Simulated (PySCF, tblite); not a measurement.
# C₅H₁₃O₂P: deprotonation, part 2 of 3

tblite 0.8.0 and PySCF 2.14.0. Atoms count from 0. Earlier steps stand in the parts before.

### Step 9. Vibrational analysis with GFN2-xTB

Job settings and geometry (Å):

```
{"job": {"kind": "ir", "xc": "GFN2-xTB", "basis": "xTB"}, "charge": -1, "multiplicity": 1}
C      1.524304     1.862994    -0.234963
C      1.323398     0.558581     0.521856
C      0.608561    -0.489670    -0.319686
C      0.552031    -1.814797     0.418822
P     -1.153834     0.062926    -0.684964
C     -1.945525     0.146824     0.868062
O     -1.120690     1.042200    -1.838890
O     -1.741093    -1.336433    -1.353323
H      2.188415     1.712886    -1.086385
H      1.954140     2.631194     0.410057
H      0.565555     2.206379    -0.611227
H      2.298568     0.170082     0.852824
H      0.718613     0.742076     1.412542
H      1.134130    -0.604525    -1.278957
H      0.152611    -2.595054    -0.224862
H      1.540005    -2.119883     0.775855
H     -0.126620    -1.697322     1.261612
H     -3.022410     0.247729     0.653871
H     -1.628106     1.085190     1.353727
H     -1.791299    -1.096360    -2.279129
```

The log of the run:

```text
mode    cm-1     km/mol
  1     -13.6     11.73
  2      64.3     16.15
  3     128.6     13.17
  4     162.6      2.31
  5     180.3      8.89
  6     200.1     10.92
  7     214.9      6.21
  8     238.0     18.63
  9     255.1     29.03
 10     272.1     25.56
 11     317.9      2.44
 12     334.4     26.19
 13     376.6     40.52
 14     430.2     37.59
 15     469.6      2.12
 16     638.5     74.50
 17     697.1    190.47
 18     790.3     67.47
 19     832.2      2.14
 20     868.6    173.24
 21     879.1     44.86
 22     900.9     11.65
 23     929.5     92.77
 24     976.7      2.38
 25    1018.7     14.26
 26    1041.8      8.81
 27    1085.1      2.45
 28    1110.0    415.35
 29    1129.7      6.25
 30    1181.1      3.16
 31    1229.6      6.81
 32    1270.1      9.25
 33    1297.9     10.18
 34    1354.2      1.04
 35    1390.3      2.27
 36    1405.5      2.04
 37    1458.6     12.30
 38    1481.8      1.25
 39    1497.5      5.67
 40    1499.5      4.01
 41    1505.7      5.64
 42    1509.3      1.89
 43    2789.8    247.71
 44    2808.6    220.94
 45    2854.3    122.49
 46    2859.9    105.43
 47    2934.8    150.45
 48    2971.5     20.59
 49    2980.3    107.78
 50    2999.6     74.73
 51    3011.8     22.46
 52    3027.9     42.98
 53    3061.7      3.45
 54    3600.8     10.93
ZPE 421.912  H(298)-E 454.687  G(298)-E 327.079 kJ/mol  S 428.00 J/(mol K)
```

Which atoms move in the most intense modes:

| cm⁻¹ | km/mol | atoms |
| --- | --- | --- |
| 697 | 190.5 | O7 50 %, P4 34 % |
| 869 | 173.2 | P4 29 %, C5 27 %, H17 18 %, H18 12 % |
| 1110 | 415.4 | O6 48 %, P4 40 % |
| 2790 | 247.7 | H18 65 %, H17 26 % |
| 2809 | 220.9 | H17 67 %, H18 28 % |
| 2854 | 122.5 | H11 77 %, H13 15 % |
| 2935 | 150.4 | H15 93 % |
| 2980 | 107.8 | H9 63 %, H12 29 % |

### Step 10. Single point (C₅H₁₂O₂P−, C=[P@]([O-])(O)[C@H](C)CC): M06-2X/ma-def2-SVP

Geometry: GFN2-xTB.

The job, as its differences from that of step 9:

```diff
@@ -1,2 +1,2 @@
-{"job": {"kind": "ir", "xc": "GFN2-xTB", "basis": "xTB"}, "charge": -1, "multiplicity": 1}
+{"job": {"kind": "sp", "xc": "M06-2X", "basis": "ma-def2-SVP", "grid": 3}, "charge": -1, "multiplicity": 1}
 C      1.524304     1.862994    -0.234963
```

The log of the run:

```text
coarse grid: 72336 points
cycle   1  E = -688.8612616599  dE =  1.254e+00  |g| = 9.691e-01  |ddm| = 5.403e+00
cycle   2  E = -688.7329732564  dE =  1.283e-01  |g| = 1.294e+00  |ddm| = 6.737e+00
cycle   3  E = -689.0637659451  dE = -3.308e-01  |g| = 1.880e-01  |ddm| = 5.590e+00
cycle   4  E = -689.0707377851  dE = -6.972e-03  |g| = 6.388e-02  |ddm| = 4.990e-01
cycle   5  E = -689.0716302468  dE = -8.925e-04  |g| = 1.343e-02  |ddm| = 1.788e-01
cycle   6  E = -689.0716694437  dE = -3.920e-05  |g| = 4.226e-03  |ddm| = 3.168e-02
cycle   7  E = -689.0716741731  dE = -4.729e-06  |g| = 1.063e-03  |ddm| = 1.760e-02
final grid: 235632 points
cycle   8  E = -689.0715961674  dE = -5.379e-06  |g| = 1.719e-03  |ddm| = 4.450e-02
cycle   9  E = -689.0715963242  dE = -1.568e-07  |g| = 1.675e-03  |ddm| = 6.431e-03
cycle  10  E = -689.0715969487  dE = -6.245e-07  |g| = 1.937e-04  |ddm| = 2.368e-03
cycle  11  E = -689.0715969556  dE = -6.942e-09  |g| = 9.988e-05  |ddm| = 5.492e-04
converged SCF energy = -689.0715969556
```

It took 36 s on 1 thread of Arm Neoverse V1, shared host; peak memory 0.7 GiB.

### Step 11. Deprotonation: M06-2X/ma-def2-SVP

This step combines the energies above: geometries from GFN2-xTB, zero-point and thermal terms from GFN2-xTB.

Job settings and geometry (Å):

```
{"job": {"kind": "ac", "level": {"xc": "M06-2X", "basis": "ma-def2-SVP", "grid": 3}}, "charge": 0, "multiplicity": 1}
C      1.500940     1.876329    -0.197370
C      1.327833     0.560460     0.548729
C      0.638280    -0.513602    -0.288807
C      0.619061    -1.852635     0.436009
P     -1.077113    -0.011958    -0.769239
C     -2.058043     0.231966     0.759458
O     -1.199891     1.071147    -1.755342
O     -1.688906    -1.382271    -1.380813
H      2.114410     1.732081    -1.083762
H      1.985500     2.612280     0.441000
H      0.538711     2.266917    -0.513990
H      2.310512     0.184399     0.850818
H      0.750061     0.729387     1.461194
H      1.166128    -0.620096    -1.244469
H      0.043216    -2.584245    -0.124330
H      1.633376    -2.228481     0.559583
H      0.174945    -1.746023     1.423193
H     -2.058889    -0.659777     1.376141
H     -3.073841     0.464048     0.448237
H     -1.661269     1.075737     1.315100
H     -2.002862    -1.171779    -2.262284
```

Output (the driver's rows laid out field by field):

```text
deprotonation site by site, M06-2X/ma-def2-SVP // GFN2-xTB

row 1
  formula                 C5H12O2P
  charge                  -1
  multiplicity            1
  smiles                  CC[C@@H](C)[P@](C)(=O)[O-]
  kept                    yes
  pieces                  1
  point_group             C1
  atom                    7
  element                 O
  electronic              1443.99
  enthalpy                1419.7
  free_energy             1392.91
  share_gas               1.0

row 2
  formula                 C5H12O2P
  charge                  -1
  multiplicity            1
  smiles                  C=[P@]([O-])(O)[C@H](C)CC
  kept                    yes
  pieces                  1
  point_group             C1
  atom                    5
  element                 C
  electronic              1602.31
  enthalpy                1568.74
  free_energy             1536.61
  share_gas               6.681e-26
```

Run time: 2.2 min. Hardware: 1 thread of Arm Neoverse V1, shared host; peak memory 0.7 GiB.

Energy needed to remove a proton (kJ/mol, gas phase, 298 K for the thermal columns):

| site | product | electronic | enthalpy | free energy |
| --- | --- | --- | --- | --- |
| O7 | CC[C@@H](C)[P@](C)(=O)[O-] | 1444.0 | 1419.7 | 1392.9 |
| C5 | C=[P@]([O-])(O)[C@H](C)CC | 1602.3 | 1568.7 | 1536.6 |

### Step 12. Single point (C5H13O2P): HF/ma-def2-SVP

Geometry: GFN2-xTB.

The job, as its differences from that of step 11:

```diff
@@ -1,2 +1,2 @@
-{"job": {"kind": "ac", "level": {"xc": "M06-2X", "basis": "ma-def2-SVP", "grid": 3}}, "charge": 0, "multiplicity": 1}
+{"job": {"kind": "sp", "xc": "HF", "basis": "ma-def2-SVP", "grid": 2, "scf": {"damp": 0.5}}, "charge": 0, "multiplicity": 1}
 C      1.500940     1.876329    -0.197370
```

The log of the run:

```text
damping 0.50 in the first 6 cycles
final grid: 160224 points
cycle   1  E = -686.8876541876  dE =  1.682e+00  |g| = 8.659e-01  |ddm| = 4.888e+00
cycle   2  E = -687.0434265750  dE = -1.558e-01  |g| = 2.933e-01  |ddm| = 1.071e+00
cycle   3  E = -687.0635591106  dE = -2.013e-02  |g| = 1.709e-01  |ddm| = 3.675e-01
cycle   4  E = -687.0707288304  dE = -7.170e-03  |g| = 1.044e-01  |ddm| = 2.187e-01
cycle   5  E = -687.0734882729  dE = -2.759e-03  |g| = 6.480e-02  |ddm| = 1.402e-01
cycle   6  E = -687.0751783424  dE = -1.690e-03  |g| = 1.709e-02  |ddm| = 1.832e-01
cycle   7  E = -687.0753112255  dE = -1.329e-04  |g| = 5.011e-03  |ddm| = 5.714e-02
cycle   8  E = -687.0753249486  dE = -1.372e-05  |g| = 5.147e-04  |ddm| = 2.525e-02
cycle   9  E = -687.0753250799  dE = -1.313e-07  |g| = 2.000e-04  |ddm| = 2.058e-03
cycle  10  E = -687.0753250980  dE = -1.812e-08  |g| = 6.066e-05  |ddm| = 8.408e-04
cycle  11  E = -687.0753250995  dE = -1.471e-09  |g| = 2.144e-05  |ddm| = 1.824e-04
converged SCF energy = -687.0753250995
```

It took 6.4 s on 1 thread of Arm Neoverse V1, shared host; peak memory 0.55 GiB.

### Step 13. Single point (C5H12O2P−, CC[C@@H](C)[P@](C)(=O)[O-]): HF/ma-def2-SVP

Geometry: GFN2-xTB.

Job settings and geometry (Å):

```
{"job": {"kind": "sp", "xc": "HF", "basis": "ma-def2-SVP", "grid": 2, "scf": {"damp": 0.5}}, "charge": -1, "multiplicity": 1}
C      1.501793     1.859871    -0.207132
C      1.293368     0.564339     0.563321
C      0.612395    -0.505541    -0.279177
C      0.619432    -1.849685     0.429064
P     -1.140221    -0.102965    -0.850142
C     -2.008573     0.233211     0.773906
O     -1.151078     1.150002    -1.663045
O     -1.712084    -1.341008    -1.454938
H      2.233394     1.714945    -1.001396
H      1.855604     2.657016     0.449289
H      0.561980     2.152828    -0.664423
H      2.264669     0.184277     0.915205
H      0.684579     0.761065     1.449974
H      1.152370    -0.608125    -1.231735
H     -0.011504    -2.540884    -0.123887
H      1.630559    -2.260966     0.499743
H      0.220536    -1.750747     1.438681
H     -1.943790    -0.611758     1.454051
H     -3.052962     0.387009     0.504339
H     -1.635742     1.134137     1.253571
```

The log of the run:

```text
damping 0.50 in the first 6 cycles
final grid: 154848 points
cycle   1  E = -686.2766340458  dE =  1.532e+00  |g| = 9.872e-01  |ddm| = 4.829e+00
cycle   2  E = -686.4826898327  dE = -2.061e-01  |g| = 2.836e-01  |ddm| = 1.225e+00
cycle   3  E = -686.5026545480  dE = -1.996e-02  |g| = 1.662e-01  |ddm| = 3.951e-01
cycle   4  E = -686.5096505083  dE = -6.996e-03  |g| = 1.020e-01  |ddm| = 2.294e-01
cycle   5  E = -686.5123485083  dE = -2.698e-03  |g| = 6.345e-02  |ddm| = 1.457e-01
cycle   6  E = -686.5140096363  dE = -1.661e-03  |g| = 1.692e-02  |ddm| = 1.888e-01
cycle   7  E = -686.5141451438  dE = -1.355e-04  |g| = 5.109e-03  |ddm| = 5.863e-02
cycle   8  E = -686.5141603938  dE = -1.525e-05  |g| = 5.718e-04  |ddm| = 2.640e-02
cycle   9  E = -686.5141606083  dE = -2.145e-07  |g| = 2.049e-04  |ddm| = 3.404e-03
cycle  10  E = -686.5141606310  dE = -2.273e-08  |g| = 5.630e-05  |ddm| = 1.096e-03
cycle  11  E = -686.5141606331  dE = -2.104e-09  |g| = 2.024e-05  |ddm| = 2.690e-04
converged SCF energy = -686.5141606331
```

It took 5.9 s on 1 thread of Arm Neoverse V1, shared host; peak memory 0.55 GiB.

### Step 14. Single point (C5H12O2P−, C=[P@]([O-])(O)[C@H](C)CC): HF/ma-def2-SVP

Geometry: GFN2-xTB.

Job settings and geometry (Å):

```
{"job": {"kind": "sp", "xc": "HF", "basis": "ma-def2-SVP", "grid": 2, "scf": {"damp": 0.5}}, "charge": -1, "multiplicity": 1}
C      1.524304     1.862994    -0.234963
C      1.323398     0.558581     0.521856
C      0.608561    -0.489670    -0.319686
C      0.552031    -1.814797     0.418822
P     -1.153834     0.062926    -0.684964
C     -1.945525     0.146824     0.868062
O     -1.120690     1.042200    -1.838890
O     -1.741093    -1.336433    -1.353323
H      2.188415     1.712886    -1.086385
H      1.954140     2.631194     0.410057
H      0.565555     2.206379    -0.611227
H      2.298568     0.170082     0.852824
H      0.718613     0.742076     1.412542
H      1.134130    -0.604525    -1.278957
H      0.152611    -2.595054    -0.224862
H      1.540005    -2.119883     0.775855
H     -0.126620    -1.697322     1.261612
H     -3.022410     0.247729     0.653871
H     -1.628106     1.085190     1.353727
H     -1.791299    -1.096360    -2.279129
```

The log of the run:

```text
damping 0.50 in the first 6 cycles
final grid: 154848 points
cycle   1  E = -686.2540726549  dE =  1.523e+00  |g| = 8.659e-01  |ddm| = 4.983e+00
cycle   2  E = -686.4101236606  dE = -1.561e-01  |g| = 2.915e-01  |ddm| = 1.006e+00
cycle   3  E = -686.4308999288  dE = -2.078e-02  |g| = 1.683e-01  |ddm| = 4.177e-01
cycle   4  E = -686.4382191721  dE = -7.319e-03  |g| = 1.033e-01  |ddm| = 2.486e-01
cycle   5  E = -686.4410927985  dE = -2.874e-03  |g| = 6.465e-02  |ddm| = 1.591e-01
cycle   6  E = -686.4429256611  dE = -1.833e-03  |g| = 1.807e-02  |ddm| = 2.088e-01
cycle   7  E = -686.4431058212  dE = -1.802e-04  |g| = 5.994e-03  |ddm| = 7.695e-02
cycle   8  E = -686.4431357424  dE = -2.992e-05  |g| = 1.151e-03  |ddm| = 5.181e-02
cycle   9  E = -686.4431374661  dE = -1.724e-06  |g| = 5.583e-04  |ddm| = 1.782e-02
cycle  10  E = -686.4431377861  dE = -3.199e-07  |g| = 1.554e-04  |ddm| = 9.676e-03
cycle  11  E = -686.4431378101  dE = -2.403e-08  |g| = 6.838e-05  |ddm| = 2.600e-03
cycle  12  E = -686.4431378125  dE = -2.402e-09  |g| = 2.192e-05  |ddm| = 6.973e-04
converged SCF energy = -686.4431378125
```

Wall time 6.2 s (1 thread of Arm Neoverse V1, shared host); peak memory 0.55 GiB.

### Step 15. Deprotonation: HF/ma-def2-SVP

This step combines the energies above: geometries from GFN2-xTB, zero-point and thermal terms from GFN2-xTB.

Job settings and geometry (Å):

```
{"job": {"kind": "ac", "level": {"xc": "HF", "basis": "ma-def2-SVP", "scf": {"damp": 0.5}}}, "charge": 0, "multiplicity": 1}
C      1.500940     1.876329    -0.197370
C      1.327833     0.560460     0.548729
C      0.638280    -0.513602    -0.288807
C      0.619061    -1.852635     0.436009
P     -1.077113    -0.011958    -0.769239
C     -2.058043     0.231966     0.759458
O     -1.199891     1.071147    -1.755342
O     -1.688906    -1.382271    -1.380813
H      2.114410     1.732081    -1.083762
H      1.985500     2.612280     0.441000
H      0.538711     2.266917    -0.513990
H      2.310512     0.184399     0.850818
H      0.750061     0.729387     1.461194
H      1.166128    -0.620096    -1.244469
H      0.043216    -2.584245    -0.124330
H      1.633376    -2.228481     0.559583
H      0.174945    -1.746023     1.423193
H     -2.058889    -0.659777     1.376141
H     -3.073841     0.464048     0.448237
H     -1.661269     1.075737     1.315100
H     -2.002862    -1.171779    -2.262284
```

Output (the driver's rows laid out field by field):

```text
deprotonation site by site, HF/ma-def2-SVP // GFN2-xTB

row 1
  formula                 C5H12O2P
  charge                  -1
  multiplicity            1
  smiles                  CC[C@@H](C)[P@](C)(=O)[O-]
  kept                    yes
  pieces                  1
  point_group             C1
  atom                    7
  element                 O
  electronic              1473.34
  enthalpy                1449.05
  free_energy             1422.26
  share_gas               1.0

row 2
  formula                 C5H12O2P
  charge                  -1
  multiplicity            1
  smiles                  C=[P@]([O-])(O)[C@H](C)CC
  kept                    yes
  pieces                  1
  point_group             C1
  atom                    5
  element                 C
  electronic              1659.81
  enthalpy                1626.23
  free_energy             1594.1
  share_gas               7.851e-31
```

Wall time 19 s (1 thread of Arm Neoverse V1, shared host); peak memory 0.55 GiB.

Energy needed to remove a proton (kJ/mol, gas phase, 298 K for the thermal columns):

| site | product | electronic | enthalpy | free energy |
| --- | --- | --- | --- | --- |
| O7 | CC[C@@H](C)[P@](C)(=O)[O-] | 1473.3 | 1449.0 | 1422.3 |
| C5 | C=[P@]([O-])(O)[C@H](C)CC | 1659.8 | 1626.2 | 1594.1 |

### Step 16. Single point (C5H13O2P): B97-2/pcseg-1

Geometry: GFN2-xTB.

The job, as its differences from that of step 15:

```diff
@@ -1,2 +1,2 @@
-{"job": {"kind": "ac", "level": {"xc": "HF", "basis": "ma-def2-SVP", "scf": {"damp": 0.5}}}, "charge": 0, "multiplicity": 1}
+{"job": {"kind": "sp", "xc": "B97-2", "basis": "pcseg-1", "grid": 1}, "charge": 0, "multiplicity": 1}
 C      1.500940     1.876329    -0.197370
```

The log of the run:

```text
final grid: 74808 points
cycle   1  E = -689.8172980958  dE =  1.034e+00  |g| = 1.023e+00  |ddm| = 4.464e+00
cycle   2  E = -689.3633630240  dE =  4.539e-01  |g| = 1.805e+00  |ddm| = 3.034e+00
cycle   3  E = -690.0096160027  dE = -6.463e-01  |g| = 3.096e-01  |ddm| = 2.320e+00
cycle   4  E = -690.0294698602  dE = -1.985e-02  |g| = 7.145e-02  |ddm| = 3.395e-01
cycle   5  E = -690.0302109426  dE = -7.411e-04  |g| = 3.080e-02  |ddm| = 7.219e-02
cycle   6  E = -690.0304207358  dE = -2.098e-04  |g| = 3.794e-03  |ddm| = 2.980e-02
cycle   7  E = -690.0304237239  dE = -2.988e-06  |g| = 1.063e-03  |ddm| = 4.496e-03
cycle   8  E = -690.0304239799  dE = -2.560e-07  |g| = 3.347e-04  |ddm| = 1.458e-03
cycle   9  E = -690.0304240078  dE = -2.796e-08  |g| = 5.869e-05  |ddm| = 3.904e-04
cycle  10  E = -690.0304240086  dE = -7.644e-10  |g| = 2.107e-05  |ddm| = 8.829e-05
converged SCF energy = -690.0304240086
```

Wall time 9.8 s (1 thread of Arm Neoverse V1, shared host); peak memory 0.7 GiB.

### Step 17. Single point (C5H12O2P−, CC[C@@H](C)[P@](C)(=O)[O-]): B97-2/pcseg-1

Geometry: GFN2-xTB.

Job settings and geometry (Å):

```
{"job": {"kind": "sp", "xc": "B97-2", "basis": "pcseg-1", "grid": 1}, "charge": -1, "multiplicity": 1}
C      1.501793     1.859871    -0.207132
C      1.293368     0.564339     0.563321
C      0.612395    -0.505541    -0.279177
C      0.619432    -1.849685     0.429064
P     -1.140221    -0.102965    -0.850142
C     -2.008573     0.233211     0.773906
O     -1.151078     1.150002    -1.663045
O     -1.712084    -1.341008    -1.454938
H      2.233394     1.714945    -1.001396
H      1.855604     2.657016     0.449289
H      0.561980     2.152828    -0.664423
H      2.264669     0.184277     0.915205
H      0.684579     0.761065     1.449974
H      1.152370    -0.608125    -1.231735
H     -0.011504    -2.540884    -0.123887
H      1.630559    -2.260966     0.499743
H      0.220536    -1.750747     1.438681
H     -1.943790    -0.611758     1.454051
H     -3.052962     0.387009     0.504339
H     -1.635742     1.134137     1.253571
```

The log of the run:

```text
final grid: 72336 points
cycle   1  E = -689.1704799488  dE =  9.921e-01  |g| = 1.190e+00  |ddm| = 4.442e+00
cycle   2  E = -688.3939996193  dE =  7.765e-01  |g| = 2.243e+00  |ddm| = 5.442e+00
cycle   3  E = -689.4575302689  dE = -1.064e+00  |g| = 2.622e-01  |ddm| = 4.432e+00
cycle   4  E = -689.4727693408  dE = -1.524e-02  |g| = 1.014e-01  |ddm| = 4.069e-01
cycle   5  E = -689.4753669125  dE = -2.598e-03  |g| = 1.513e-02  |ddm| = 1.130e-01
cycle   6  E = -689.4754136720  dE = -4.676e-05  |g| = 6.298e-03  |ddm| = 2.135e-02
cycle   7  E = -689.4754216359  dE = -7.964e-06  |g| = 2.343e-03  |ddm| = 8.614e-03
cycle   8  E = -689.4754226793  dE = -1.043e-06  |g| = 5.773e-04  |ddm| = 2.932e-03
cycle   9  E = -689.4754227497  dE = -7.038e-08  |g| = 1.177e-04  |ddm| = 7.160e-04
cycle  10  E = -689.4754227529  dE = -3.223e-09  |g| = 4.109e-05  |ddm| = 1.719e-04
converged SCF energy = -689.4754227529
```

It took 9.1 s on 1 thread of Arm Neoverse V1, shared host; peak memory 0.68 GiB.

### Step 18. Single point (C₅H₁₂O₂P−, C=[P@]([O-])(O)[C@H](C)CC): B97-2/pcseg-1

Geometry: GFN2-xTB.

Job settings and geometry (Å):

```
{"job": {"kind": "sp", "xc": "B97-2", "basis": "pcseg-1", "grid": 1}, "charge": -1, "multiplicity": 1}
C      1.524304     1.862994    -0.234963
C      1.323398     0.558581     0.521856
C      0.608561    -0.489670    -0.319686
C      0.552031    -1.814797     0.418822
P     -1.153834     0.062926    -0.684964
C     -1.945525     0.146824     0.868062
O     -1.120690     1.042200    -1.838890
O     -1.741093    -1.336433    -1.353323
H      2.188415     1.712886    -1.086385
H      1.954140     2.631194     0.410057
H      0.565555     2.206379    -0.611227
H      2.298568     0.170082     0.852824
H      0.718613     0.742076     1.412542
H      1.134130    -0.604525    -1.278957
H      0.152611    -2.595054    -0.224862
H      1.540005    -2.119883     0.775855
H     -0.126620    -1.697322     1.261612
H     -3.022410     0.247729     0.653871
H     -1.628106     1.085190     1.353727
H     -1.791299    -1.096360    -2.279129
```

The log of the run:

```text
final grid: 72336 points
cycle   1  E = -689.1447126710  dE =  9.886e-01  |g| = 1.094e+00  |ddm| = 4.413e+00
cycle   2  E = -688.7289726468  dE =  4.157e-01  |g| = 1.785e+00  |ddm| = 3.777e+00
cycle   3  E = -689.3784176817  dE = -6.494e-01  |g| = 3.527e-01  |ddm| = 2.812e+00
cycle   4  E = -689.4057879118  dE = -2.737e-02  |g| = 6.535e-02  |ddm| = 4.413e-01
cycle   5  E = -689.4065002948  dE = -7.124e-04  |g| = 2.837e-02  |ddm| = 7.505e-02
cycle   6  E = -689.4066839822  dE = -1.837e-04  |g| = 4.729e-03  |ddm| = 3.233e-02
cycle   7  E = -689.4066883574  dE = -4.375e-06  |g| = 1.609e-03  |ddm| = 6.121e-03
cycle   8  E = -689.4066889923  dE = -6.349e-07  |g| = 3.280e-04  |ddm| = 2.090e-03
cycle   9  E = -689.4066890174  dE = -2.508e-08  |g| = 1.220e-04  |ddm| = 5.098e-04
cycle  10  E = -689.4066890209  dE = -3.507e-09  |g| = 3.412e-05  |ddm| = 1.723e-04
converged SCF energy = -689.4066890209
```

It took 9.1 s on 1 thread of Arm Neoverse V1, shared host; peak memory 0.68 GiB.

[end of part 2 of 3]
